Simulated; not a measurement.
# SiMo3C2: a trial structure relaxed, part 2 of 4

Aim: relax a trial structure of SiMo3C2 and see where it ends.

DFT PBE, scalar-relativistic, plane waves, PAW.

## (3) A loose first relaxation

input.yaml

```yaml
crystal:
  lattice:
    - [3.67075186, 0.0, 0.0]
    - [-1.83537593, 3.17896436, 0.0]
    - [0.0, 0.0, 7.57213574]
  atoms:
    - { symbol: Si, position: [0.0, 0.0, 0.0] }
    - { symbol: Mo, position: [0.33159308, 0.0, 0.5] }
    - { symbol: Mo, position: [0.0, 0.33159308, 0.5] }
    - { symbol: Mo, position: [0.66840692, 0.66840692, 0.5] }
    - { symbol: C, position: [0.0, 0.0, 0.63484004] }
    - { symbol: C, position: [0.0, 0.0, 0.36515996] }
basis:
  ecutwfc: 420
kpoints:
  mp_grid: { grid: [6, 6, 2] }
hamiltonian:
  xc: pbe
scf:
  occupations: { method: gaussian, width: 0.1 }
  lower_state_search: "off"
output:
  forces: true
  stress: true
  eigenvalues: true
relax:
  adjacent_minimum: "off"
  f_tol: 0.04
  max_steps: 70
  cell: { stress_tol: 0.4 }
```

Run with:

```console
$ dft run input.yaml --threads 1 --pin off --max-ram 2560MiB --backend cpu --events-out ev --progress --plain --runs-dir out
```

Log:

```text
Warning: RAYON_NUM_THREADS=1 ignored (pool sized by the plan → 1); use --threads N
Engine: dft, aarch64-unknown-linux-gnu
Pseudopotentials: kind: paw
Pseudopotential: Si, paw, valence charge 4, recommended cutoff 420 eV (normal), Si.paw
Pseudopotential: Mo, paw, valence charge 14, recommended cutoff 420 eV (normal), Mo.paw
Pseudopotential: C, paw, valence charge 4, recommended cutoff 420 eV (normal), C.paw
Functional definition: PBE
  parameter kappa = 0.804
  parameter beta = 0.06672455060314922
  exchange = pbe_x(kappa = kappa, mu = beta*pi^2/3)
  correlation = pbe_c(beta = beta)
Crystal: 6 atoms, lattice volume = 88.361 Å³
Basis set: ecut = 420 eV, 1729 PW (Γ), exchange–correlation on 50×50×108 points (8 copies of the dense FFT grid, shifted against one another)
Bands: 33, of which v1, the nominal top of the filled ones, is band 27 counted from 1 (26 counted from 0)
Symmetry: 12 space group operations
Space group: P-62m (ITA 189), of the structure as read, at distance tolerance 4.5e-5 Å
k-points: 14 of 72 (time reversal used)
Non-local potential: Si, projectors of the file, l = 0: 2, l = 1: 2, l = 2: 2
Non-local potential: Mo, projectors of the file, l = 0: 3, l = 1: 2, l = 2: 2, l = 3: 1
Non-local potential: C, projectors of the file, l = 0: 2, l = 1: 2, l = 2: 1
PAW form: soft (Blöchl's): semilocal exchange-correlation on the pseudo side does not see the compensation charge
PAW one-centre angular grid: Si, 110 points (default); XC on 64 Gauss nodes
PAW one-centre angular grid: Mo, 590 points (default); XC on 64 Gauss nodes
PAW one-centre angular grid: C, 110 points (default); XC on 64 Gauss nodes
Initial density: superposition of atomic densities (neutral atoms: chi_scale 0, normalization atom), corrected by the library's trained network
Initial wavefunctions: pseudopotential atomic-orbital guess
Functional: x = pbe(κ = 0.804, μ = 0.2195149727645171), c = pbe(β = 0.06672455060314922)
SCF iter   1: F=—  HF=-15958.705309 eV  |F-HF|=—  |Δ(HF+E_count)|=         —  Δρ=4.08e-2  dr2=2.95e0  ethr=1.77e-3  ⟨swp⟩=7.3  Hψ=2343  notcnv=0
preconditioner: auto → LDOS  [metal: Δε(μ)=0.066 eV  Ē_g=7.916 eV  σ=0.100 eV  W_gap=0.36  n_scr=24 (ndim 8)  ℏωp=21.6 eV  f_vac=0.111  D(μ)=4.41/eV (n_scr^D=36)  β→1.0]
SCF iter   2: F=—  HF=-15958.499860 eV  |F-HF|=—  |Δ(HF+E_count)|=   2.05e-1  Δρ=1.36e-2  dr2=2.02e-1  ethr=1.77e-3  ⟨swp⟩=3.6  Hψ=1044  notcnv=0  defer=12
SCF iter   3: F=—  HF=-15958.479805 eV  |F-HF|=—  |Δ(HF+E_count)|=   2.01e-2  Δρ=6.75e-3  dr2=7.47e-2  ethr=3.73e-4  ⟨swp⟩=2.1  Hψ=919  notcnv=0  defer=13
SCF iter   4: F=—  HF=-15958.463319 eV  |F-HF|=—  |Δ(HF+E_count)|=   1.65e-2  Δρ=1.88e-3  dr2=5.35e-3  ethr=1.38e-4  ⟨swp⟩=2.0  Hψ=810  notcnv=0  defer=13
SCF iter   5: F=—  HF=-15958.463340 eV  |F-HF|=—  |Δ(HF+E_count)|=   2.14e-5  Δρ=5.42e-4  dr2=2.30e-4  ethr=9.91e-6  ⟨swp⟩=2.0  Hψ=666  notcnv=0  defer=13
SCF iter   6: F=—  HF=-15958.463321 eV  |F-HF|=—  |Δ(HF+E_count)|=   1.93e-5  Δρ=1.25e-4  dr2=1.69e-5  ethr=4.26e-7  ⟨swp⟩=2.1  Hψ=662  notcnv=0  defer=13
SCF iter   7: F=—  HF=-15958.463342 eV  |F-HF|=—  |Δ(HF+E_count)|=   2.11e-5  Δρ=3.17e-5  dr2=2.52e-6  ethr=3.13e-8  ⟨swp⟩=2.4  Hψ=734  notcnv=0  defer=13
SCF iter   8: F=-15958.463342 eV  HF=-15958.463342 eV  |F-HF|=3.16e-9  |Δ(HF+E_count)|=   4.24e-7  Δρ=7.29e-6  dr2=4.52e-8  ethr=1.85e-10  ⟨swp⟩=10.4  Hψ=2482  notcnv=0
SCF 1 converged in 8 iterations: F = -15958.463342 eV  dr2 = 4.52e-8
relax step   1: F+E_penalty+E_count = -15958.46334218 eV  Δ(F+E_penalty+E_count) = +0.000e0 eV  max|allowed force component| = 3.400e1 eV/Å  Δτ_max = 0.0000 Å  P = +216.650 GPa  Ω = 88.361 Å³  (8 SCF iters, dr2 threshold 1.00e-7 eV, accepted)
Crystal: 6 atoms, lattice volume = 97.891 Å³
Basis set: ecut = 420 eV, 1885 PW (Γ), exchange–correlation on 50×50×108 points (8 copies of the dense FFT grid, shifted against one another)
Initial density: handed on by an earlier stage of this run
Initial wavefunctions: those handed on with the density
SCF iter   1: F=—  HF=-15978.708232 eV  |F-HF|=—  |Δ(HF+E_count)|=         —  Δρ=5.12e-2  dr2=1.16e1  ethr=3.10e-3  ⟨swp⟩=8.7  Hψ=2262  notcnv=0
preconditioner: auto → LDOS  [insulator: Δε(μ)=0.125 eV  Ē_g=6.924 eV  σ=0.100 eV  W_gap=0.61  n_scr=22 (ndim 8)  ℏωp=20.6 eV  f_vac=0.100  D(μ)=2.32/eV (n_scr^D=22)  ε∞_Penn≈9.8  β→1.0]
SCF iter   2: F=—  HF=-15978.517896 eV  |F-HF|=—  |Δ(HF+E_count)|=   1.90e-1  Δρ=4.49e-2  dr2=5.58e0  ethr=3.10e-3  ⟨swp⟩=3.9  Hψ=1266  notcnv=0  defer=13
SCF iter   3: F=—  HF=-15977.391340 eV  |F-HF|=—  |Δ(HF+E_count)|=    1.13e0  Δρ=6.49e-3  dr2=7.56e-2  ethr=3.10e-3  ⟨swp⟩=3.1  Hψ=1022  notcnv=0  defer=17
SCF iter   4: F=—  HF=-15977.374653 eV  |F-HF|=—  |Δ(HF+E_count)|=   1.67e-2  Δρ=1.88e-3  dr2=9.39e-3  ethr=1.40e-4  ⟨swp⟩=2.1  Hψ=709  notcnv=0  defer=16
SCF iter   5: F=—  HF=-15977.373734 eV  |F-HF|=—  |Δ(HF+E_count)|=   9.19e-4  Δρ=6.04e-4  dr2=1.44e-3  ethr=1.74e-5  ⟨swp⟩=1.6  Hψ=593  notcnv=0  defer=14
SCF iter   6: F=—  HF=-15977.373581 eV  |F-HF|=—  |Δ(HF+E_count)|=   1.53e-4  Δρ=2.59e-4  dr2=1.77e-4  ethr=2.66e-6  ⟨swp⟩=1.9  Hψ=556  notcnv=0  defer=14
SCF iter   7: F=—  HF=-15977.373586 eV  |F-HF|=—  |Δ(HF+E_count)|=   4.56e-6  Δρ=5.01e-5  dr2=1.27e-5  ethr=3.27e-7  ⟨swp⟩=2.0  Hψ=653  notcnv=0  defer=14
SCF iter   8: F=—  HF=-15977.373585 eV  |F-HF|=—  |Δ(HF+E_count)|=   1.12e-6  Δρ=1.18e-5  dr2=6.42e-7  ethr=2.36e-8  ⟨swp⟩=2.0  Hψ=556  notcnv=0  defer=14
SCF iter   9: F=-15977.373585 eV  HF=-15977.373585 eV  |F-HF|=2.01e-8  |Δ(HF+E_count)|=   6.68e-8  Δρ=3.15e-6  dr2=2.49e-8  ethr=1.11e-9  ⟨swp⟩=12.1  Hψ=2132  notcnv=0
the search or the solves at the SCF's close seem to have found levels that the self-consistency loop had missed (the run counts 1). By its estimate they hold under 1e-12 electrons; where the run keeps them, the occupations were computed again with them
SCF 2 converged in 9 iterations: F = -15977.373585 eV  dr2 = 2.49e-8
relax step   2: F+E_penalty+E_count = -15977.37358461 eV  Δ(F+E_penalty+E_count) = -1.891e1 eV  max|allowed force component| = 1.779e1 eV/Å  Δτ_max = 0.0852 Å  P = +123.059 GPa  Ω = 97.891 Å³  energy of the carried Pulay correction = -1.044e-2 eV  (9 SCF iters, dr2 threshold 6.00e-7 eV, accepted)
Crystal: 6 atoms, lattice volume = 108.148 Å³
Basis set: ecut = 420 eV, 2125 PW (Γ), exchange–correlation on 50×50×108 points (8 copies of the dense FFT grid, shifted against one another)
SCF iter   1: F=—  HF=-15987.848095 eV  |F-HF|=—  |Δ(HF+E_count)|=         —  Δρ=3.25e-2  dr2=4.56e0  ethr=3.10e-3  ⟨swp⟩=9.0  Hψ=2212  notcnv=0
preconditioner: auto → LDOS  [metal: Δε(μ)=0.035 eV  Ē_g=6.294 eV  σ=0.100 eV  W_gap=0.19  n_scr=22 (ndim 8)  ℏωp=19.6 eV  f_vac=0.110  D(μ)=4.83/eV (n_scr^D=36)  β→1.0]
SCF iter   2: F=—  HF=-15987.445815 eV  |F-HF|=—  |Δ(HF+E_count)|=   4.02e-1  Δρ=2.11e-2  dr2=9.83e-1  ethr=3.10e-3  ⟨swp⟩=3.3  Hψ=1048  notcnv=0  defer=10
SCF iter   3: F=—  HF=-15987.264586 eV  |F-HF|=—  |Δ(HF+E_count)|=   1.81e-1  Δρ=9.90e-3  dr2=1.99e-1  ethr=1.82e-3  ⟨swp⟩=2.9  Hψ=870  notcnv=0  defer=10
SCF iter   4: F=—  HF=-15987.221067 eV  |F-HF|=—  |Δ(HF+E_count)|=   4.35e-2  Δρ=2.97e-3  dr2=2.16e-2  ethr=3.68e-4  ⟨swp⟩=2.3  Hψ=810  notcnv=0  defer=11
SCF iter   5: F=—  HF=-15987.217273 eV  |F-HF|=—  |Δ(HF+E_count)|=   3.79e-3  Δρ=7.88e-4  dr2=1.50e-3  ethr=3.99e-5  ⟨swp⟩=2.1  Hψ=637  notcnv=0  defer=11
SCF iter   6: F=—  HF=-15987.217178 eV  |F-HF|=—  |Δ(HF+E_count)|=   9.45e-5  Δρ=4.20e-4  dr2=9.25e-4  ethr=2.78e-6  ⟨swp⟩=2.4  Hψ=671  notcnv=0  defer=11
SCF iter   7: F=—  HF=-15987.217142 eV  |F-HF|=—  |Δ(HF+E_count)|=   3.66e-5  Δρ=1.06e-4  dr2=4.75e-5  ethr=1.71e-6  ⟨swp⟩=1.0  Hψ=450  notcnv=0  defer=11
SCF iter   8: F=—  HF=-15987.217187 eV  |F-HF|=—  |Δ(HF+E_count)|=   4.52e-5  Δρ=2.43e-5  dr2=1.25e-6  ethr=8.79e-8  ⟨swp⟩=2.0  Hψ=623  notcnv=0  defer=11
SCF iter   9: F=-15987.217187 eV  HF=-15987.217187 eV  |F-HF|=4.92e-8  |Δ(HF+E_count)|=   1.90e-7  Δρ=5.24e-6  dr2=9.07e-8  ethr=1.11e-9  ⟨swp⟩=10.1  Hψ=2147  notcnv=0
SCF 3 converged in 9 iterations: F = -15987.217187 eV  dr2 = 9.07e-8
relax step   3: F+E_penalty+E_count = -15987.21718692 eV  Δ(F+E_penalty+E_count) = -9.844e0 eV  max|allowed force component| = 8.622e0 eV/Å  Δτ_max = 0.0861 Å  P = +66.574 GPa  Ω = 108.148 Å³  energy of the carried Pulay correction = -2.056e-2 eV  (9 SCF iters, dr2 threshold 6.00e-7 eV, accepted)
[... from here on, the SCF cycles and remarks between the steps are left out ...]
relax step   4: F+E_penalty+E_count = -15992.38941043 eV  Δ(F+E_penalty+E_count) = -5.172e0 eV  max|allowed force component| = 3.948e0 eV/Å  Δτ_max = 0.0753 Å  P = +31.965 GPa  Ω = 117.631 Å³  energy of the carried Pulay correction = -2.903e-2 eV  (8 SCF iters, dr2 threshold 6.00e-7 eV, accepted)
relax step   5: F+E_penalty+E_count = -15995.12241738 eV  Δ(F+E_penalty+E_count) = -2.733e0 eV  max|allowed force component| = 1.891e0 eV/Å  Δτ_max = 0.0945 Å  P = +11.370 GPa  Ω = 122.767 Å³  energy of the carried Pulay correction = -3.330e-2 eV  (8 SCF iters, dr2 threshold 6.00e-7 eV, accepted)
relax step   6: F+E_penalty+E_count = -15996.43479726 eV  Δ(F+E_penalty+E_count) = -1.312e0 eV  max|allowed force component| = 1.535e0 eV/Å  Δτ_max = 0.0948 Å  P = +2.975 GPa  Ω = 121.904 Å³  energy of the carried Pulay correction = -3.260e-2 eV  (7 SCF iters, dr2 threshold 6.00e-7 eV, accepted)
relax step   7: F+E_penalty+E_count = -15997.32263464 eV  Δ(F+E_penalty+E_count) = -8.878e-1 eV  max|allowed force component| = 1.433e0 eV/Å  Δτ_max = 0.0889 Å  P = +0.502 GPa  Ω = 118.337 Å³  energy of the carried Pulay correction = -2.963e-2 eV  (8 SCF iters, dr2 threshold 6.00e-7 eV, accepted)
relax step   8: F+E_penalty+E_count = -15997.77016818 eV  Δ(F+E_penalty+E_count) = -4.475e-1 eV  max|allowed force component| = 2.940e-1 eV/Å  Δτ_max = 0.1081 Å  P = +2.791 GPa  Ω = 113.645 Å³  energy of the carried Pulay correction = -2.556e-2 eV  (7 SCF iters, dr2 threshold 6.00e-7 eV, accepted)
relax step   9: F+E_penalty+E_count = -15997.76557653 eV  Δ(F+E_penalty+E_count) = +4.592e-3 eV  max|allowed force component| = 2.749e-1 eV/Å  Δτ_max = 0.0052 Å  P = -2.627 GPa  Ω = 116.992 Å³  energy of the carried Pulay correction = -2.848e-2 eV  (6 SCF iters, dr2 threshold 6.00e-7 eV, rejected (line search))
relax step  10: F+E_penalty+E_count = -15997.78583522 eV  Δ(F+E_penalty+E_count) = -1.567e-2 eV  max|allowed force component| = 6.518e-2 eV/Å  Δτ_max = 0.0073 Å  P = +0.040 GPa  Ω = 115.342 Å³  energy of the carried Pulay correction = -2.705e-2 eV  (7 SCF iters, accepted)
relax step  11: F+E_penalty+E_count = -15997.78757137 eV  Δ(F+E_penalty+E_count) = -1.736e-3 eV  max|allowed force component| = 3.538e-2 eV/Å  Δτ_max = 0.0092 Å  P = -0.015 GPa  Ω = 115.530 Å³  energy of the carried Pulay correction = -2.722e-2 eV  (5 SCF iters, dr2 threshold 6.00e-7 eV, accepted)
relax step  12: F+E_penalty+E_count = -15998.25720426 eV  Δ(F+E_penalty+E_count) = -4.696e-1 eV  max|allowed force component| = 7.024e-2 eV/Å  Δτ_max = 0.0000 Å  P = +4.040 GPa  Ω = 115.530 Å³  stress off target by 5.84e0 GPa  SCF on the basis re-selected at this cell (its energy is not comparable with the rows above)  (7 SCF iters)
relax step  13: F+E_penalty+E_count = -15998.32456292 eV  Δ(F+E_penalty+E_count) = -6.736e-2 eV  max|allowed force component| = 2.406e-1 eV/Å  Δτ_max = 0.0336 Å  P = +1.373 GPa  Ω = 117.388 Å³  energy of the carried Pulay correction = -1.444e-3 eV  (6 SCF iters, dr2 threshold 6.00e-7 eV, accepted)
relax step  14: F+E_penalty+E_count = -15998.32909987 eV  Δ(F+E_penalty+E_count) = -4.537e-3 eV  max|allowed force component| = 1.778e-1 eV/Å  Δτ_max = 0.0223 Å  P = -0.754 GPa  Ω = 120.254 Å³  energy of the carried Pulay correction = -3.822e-3 eV  (6 SCF iters, dr2 threshold 6.00e-7 eV, accepted)
relax step  15: F+E_penalty+E_count = -15998.33711678 eV  Δ(F+E_penalty+E_count) = -8.017e-3 eV  max|allowed force component| = 1.915e-2 eV/Å  Δτ_max = 0.0090 Å  P = -0.078 GPa  Ω = 119.229 Å³  energy of the carried Pulay correction = -2.926e-3 eV  (5 SCF iters, dr2 threshold 6.00e-7 eV, accepted)
iter 1 solved again at ethr=2.16e-7 eV; its pass at ethr=3.10e-3 eV (dr2=1.17e-4 eV) is discarded
SCF iter   1: F=—  HF=-15998.340238 eV  |F-HF|=—  |Δ(HF+E_count)|=         —  Δρ=1.51e-4  dr2=4.66e-6  ethr=2.16e-7  ⟨swp⟩=4.4  Hψ=3298  notcnv=0
preconditioner: auto → LDOS  [metal: Δε(μ)=0.024 eV  Ē_g=5.439 eV  σ=0.100 eV  W_gap=0.13  n_scr=22 (ndim 8)  ℏωp=18.6 eV  f_vac=0.127  D(μ)=5.11/eV (n_scr^D=40)  β→1.0]
SCF iter   2: F=—  HF=-15998.340450 eV  |F-HF|=—  |Δ(HF+E_count)|=   2.12e-4  Δρ=3.82e-5  dr2=2.24e-6  ethr=8.62e-9  ⟨swp⟩=2.4  Hψ=845  notcnv=0
SCF iter   3: F=—  HF=-15998.340449 eV  |F-HF|=—  |Δ(HF+E_count)|=   7.86e-7  Δρ=1.01e-5  dr2=1.40e-7  ethr=4.15e-9  ⟨swp⟩=2.0  Hψ=671  notcnv=0
SCF iter   4: F=—  HF=-15998.340449 eV  |F-HF|=—  |Δ(HF+E_count)|=   3.06e-7  Δρ=2.15e-6  dr2=6.29e-9  ethr=2.59e-10  ⟨swp⟩=2.0  Hψ=694  notcnv=0
SCF iter   5: F=-15998.340449 eV  HF=-15998.340449 eV  |F-HF|=3.62e-10  |Δ(HF+E_count)|=   7.05e-9  Δρ=7.36e-7  dr2=1.36e-9  ethr=7.11e-12  ⟨swp⟩=6.2  Hψ=1880  notcnv=0
SCF 16 converged in 5 iterations: F = -15998.340449 eV  dr2 = 1.36e-9
relax step  16: F+E_penalty+E_count = -15998.34044929 eV  Δ(F+E_penalty+E_count) = -3.333e-3 eV  max|allowed force component| = 1.929e-2 eV/Å  Δτ_max = 0.0000 Å  P = -0.076 GPa  Ω = 119.229 Å³  stress off target by 7.60e-2 GPa  SCF on the basis re-selected at this cell (its energy is not comparable with the rows above)  (5 SCF iters)
basis re-selected at this cell: Δ(F+E_penalty+E_count) = -3.333e-3 eV, ΔP = +0.003 GPa vs the last step (what re-selecting the basis moved, of the pressure what is left beyond the Pulay correction that the steps carried, after the strain that the cell walked since its last selection, with what the two solves' SCF thresholds leave and, on support functions, any second-order correction that the steps lacked; it is no measure of the basis error at this ecutwfc). This SCF's stress stands 7.60e-2 GPa from its target on what of the cell is left free (relax.cell.stress_tol is 4.00e-1 GPa) and its largest allowed force component is 1.93e-2 eV/Å (relax.f_tol is 4.00e-2 eV/Å): within both
SCF converged after 5 iterations
Free energy (F): -15998.340449 eV
Harris-Foulkes:  -15998.340449 eV  (|F-HF|=3.62e-10)
Internal energy: -15998.314890 eV  (E = F + TS)
E sigma→0 (E₀):  -15998.327670 eV
Entropy (-TS):   -0.025559 eV (-4.260 meV/atom)
Fermi energy:    9.405602 eV
--- Per-component energies (eV) ---
  E_band       = -615.439208
  E_kinetic    = 1537.816887
  E_local      = -6771.454948  (includes V_loc(G=0)·N_el)
  E_nonlocal   = 513.241101
  E_hartree    = 2699.562775
  E_xc         = -696.836921
  E_vxc        = -846.076074  (∫ρ·V_xc dr)
  E_paw        = -10315.175041  (= ΣΔE_a)
  E_vpaw       = -448.089020  (= ΣTr[D̂ρ^β])
  E_aug_tail   = 0.000132  (compensation charges beyond the density's cutoff)
  E_ewald      = -2965.468875
  E_smearing   = -0.025559  (= −TS)
  E_closure    = -0.000000  (closes the sum)
  Σ components = -15998.340449   (vs F -15998.340449, Δ=0.00e0)
--- Forces (eV/Å), atoms counted from 1 ---
  atom   1  Si     0.00000000     0.00000000    -0.00000000
  atom   2  Mo     0.01928878     0.00000000    -0.00000000
  atom   3  Mo    -0.00964439     0.01670458    -0.00000000
  atom   4  Mo    -0.00964439    -0.01670458     0.00000000
  atom   5  C      0.00000000    -0.00000000     0.00249450
  atom   6  C      0.00000000     0.00000000    -0.00249450
  max |Σ_I F_I| component: 1.39e-16 eV/Å
--- Stress (GPa, compression-positive) ---
       -0.075956      -0.000000       0.000000
        0.000000      -0.075956      -0.000000
        0.000000      -0.000000      -0.075531
  P = ⅓ Tr σ = -0.0758 GPa (-0.758 kbar)
--- Band table (eV; the first three rows and the last of 14) ---
  k-point 0: bands = ["-51.6012", "-51.3130", "-51.3130", "-25.9793", "-25.9163", "-25.9163", "-25.8803", "-25.7982", "-25.5082", "-25.5082", "-24.8273", "-24.8273", "-3.2689", "-1.7693", "1.4534", "5.0014", "5.2890", "5.2890", "5.6777", "5.6777", "5.7176", "7.6916", "7.9734", "8.4399", "8.4399", "8.4529", "8.7690", "8.7690", "9.6399", "10.3404", "10.8923", "10.8923", "10.9804"]
  k-point 1: bands = ["-51.6012", "-51.3130", "-51.3130", "-25.9793", "-25.9163", "-25.9163", "-25.8803", "-25.7983", "-25.5082", "-25.5082", "-24.8273", "-24.8273", "-2.9540", "-2.3352", "2.9782", "2.9914", "4.9923", "4.9923", "5.9697", "6.1517", "6.1517", "7.6749", "8.4592", "8.4732", "8.4732", "8.5968", "9.1271", "9.1271", "9.6244", "9.6244", "9.7080", "10.4673", "11.4779"]
  k-point 2: bands = ["-51.5797", "-51.3274", "-51.3211", "-26.1545", "-26.0840", "-25.7759", "-25.6709", "-25.6170", "-25.5222", "-25.5174", "-24.9603", "-24.8587", "-3.2164", "-1.7919", "1.5573", "4.8231", "5.2388", "5.2473", "5.4824", "5.6826", "5.9058", "7.3395", "7.6987", "7.9479", "8.3439", "8.7963", "9.0003", "9.4069", "9.4295", "10.1089", "10.8449", "10.9330", "10.9707"]
  k-point 13: bands = ["-51.4265", "-51.4265", "-51.3789", "-26.0340", "-25.9962", "-25.9962", "-25.6102", "-25.6102", "-25.5980", "-25.1351", "-25.1351", "-25.0365", "-2.9468", "-2.0619", "2.9087", "3.1992", "4.6239", "4.6239", "5.1412", "5.1412", "6.6879", "6.6879", "7.6794", "7.6794", "8.0534", "9.6397", "9.6397", "10.0470", "10.0470", "10.1732", "11.1084", "11.1312", "11.7772"]
--- Relaxed structure (14 steps of the walk, 13 accepted, 2 SCFs on fresh bases) ---
  F+E_penalty+E_count = -15998.34044929 eV   max|allowed force component| = 1.929e-2 eV/Å   (the final SCF, on the basis selected at the relaxed cell)
  cell:  # Å, volume = 119.2286 Å³
    - [4.698470265171097, 0.0, 0.0]
    - [-2.3492351325855485, 4.068994608563978, 0.0]
    - [0.0, 0.0, 6.23644384169083]
  atoms:
    - { symbol: Si, position: [4.1086932492252246e-19, 3.410551517435935e-20, 7.636434138447387e-19] }
    - { symbol: Mo, position: [0.34599446541079165, 3.410551517435879e-20, 0.5] }
    - { symbol: Mo, position: [2.7755575615628914e-17, 0.34599446541079165, 0.5] }
    - { symbol: Mo, position: [0.6540055345892084, 0.6540055345892083, 0.5] }
    - { symbol: C, position: [4.1086932492251553e-19, 3.410551517435833e-20, 0.716341077032685] }
    - { symbol: C, position: [4.108693249225162e-19, 3.410551517435863e-20, 0.2836589229673155] }
```

It took 64 s on 1 thread of Arm Neoverse V2, shared host; peak memory 0.35 GiB.

Step by step:

| step | E - E(step 1) (eV/cell) | largest force component (eV/Å) | pressure (GPa) | volume (Å³) |
| --- | --- | --- | --- | --- |
| 1 | 0.0000 | 33.9972 | 216.65 | 88.36 |
| 2 | -18.9102 | 17.7882 | 123.06 | 97.89 |
| 3 | -28.7538 | 8.6223 | 66.57 | 108.15 |
| 4 | -33.9261 | 3.9482 | 31.97 | 117.63 |
| 5 | -36.6591 | 1.8905 | 11.37 | 122.77 |
| 6 | -37.9715 | 1.5347 | 2.97 | 121.90 |
| 7 | -38.8593 | 1.4335 | 0.50 | 118.34 |
| 8 | -39.3068 | 0.2940 | 2.79 | 113.64 |
| 9 | -39.3022 | 0.2749 | -2.63 | 116.99 |
| 10 | -39.3225 | 0.0652 | 0.04 | 115.34 |
| 11 | -39.3242 | 0.0354 | -0.02 | 115.53 |
| 12 | -39.7939 | 0.0702 | 4.04 | 115.53 |
| 13 | -39.8612 | 0.2406 | 1.37 | 117.39 |
| 14 | -39.8658 | 0.1778 | -0.75 | 120.25 |
| 15 | -39.8738 | 0.0192 | -0.08 | 119.23 |
| 16 | -39.8771 | 0.0193 | -0.08 | 119.23 |

Step 1 is the start. Steps 12, 16 each repeat the geometry before them on a plane-wave basis chosen anew, so the energy can jump there without any move. Step 9 was tried and not accepted.

|  | before | after | change |
| --- | --- | --- | --- |
| a (Å) | 3.671 | 4.698 | +28.0 % |
| b (Å) | 3.671 | 4.698 | +28.0 % |
| c (Å) | 7.572 | 6.236 | -17.6 % |
| volume (Å³/atom) | 14.73 | 19.87 | +34.9 % |
| shortest distance (Å) | 1.589 | 1.769 | +11.3 % |
| space group (0.01 Å) | P-62m | P-62m | same |

Forces and stress were held to the start's 12 operations: a distortion of lower symmetry was not tested.

(Part 2 of 4 ends here.)
